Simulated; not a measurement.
# CH4BFO2: the cost of one run

The runs use an electronic-structure code, Gaussian basis; the settings change from run to run.

### Step 1. The molecule

An earlier PBE0-D4 in a triple-zeta def2 set relaxation fixed the geometry.

SMILES `OB(O)CF`, 9 atoms, charge 0, spin multiplicity 1.

Atoms are counted from 1 here; the program's logs count them from 0.

Bond lengths: O1–B2 1.358 Å, O1–H6 0.960 Å, B2–O3 1.366 Å, B2–C4 1.580 Å, O3–H7 0.959 Å, C4–F5 1.384 Å, C4–H8 1.097 Å, C4–H9 1.097 Å. Angles: B2–O1–H6 115.9°, O1–B2–O3 125.4°, O1–B2–C4 119.2°, O3–B2–C4 115.4°, B2–O3–H7 116.2°, B2–C4–F5 113.2°, B2–C4–H8 110.2°, B2–C4–H9 110.2°, F5–C4–H8 108.3°, F5–C4–H9 108.2°, H8–C4–H9 106.4°.

### Step 2. B2GP-PLYP/def2-SVPD

Options: the search for lower states set to off.

File in.yaml:

```yaml
crystal:
  periodic: [false, false, false]
  atoms:
    - {symbol: O, position_ang: [-0.009296, 1.282032, -0.884788]}
    - {symbol: B, position_ang: [0.259684, 0.130005, -0.217900]}
    - {symbol: O, position_ang: [1.425799, -0.577168, -0.298605]}
    - {symbol: C, position_ang: [-0.837403, -0.480252, 0.742139]}
    - {symbol: F, position_ang: [-2.000957, 0.268408, 0.787676]}
    - {symbol: H, position_ang: [0.690107, 1.609881, -1.454337]}
    - {symbol: H, position_ang: [2.099835, -0.216391, -0.878162]}
    - {symbol: H, position_ang: [-1.095895, -1.497947, 0.424417]}
    - {symbol: H, position_ang: [-0.443275, -0.564868, 1.762459]}
basis:
  gaussian: {orbitals: def2-SVPD}
hamiltonian: {xc: {name: B2GP-PLYP}}
scf: {lower_state_search: off}
output: {forces: true}
```

Command:

```console
$ dft run in.yaml --threads 2 --pin off --events-out ev --progress --plain --max-ram 4352MiB
```

Q: Estimate wall time and peak memory on 2 threads of Arm Neoverse V1, shared host.

About 11 s, with a peak of 0.51 GiB.
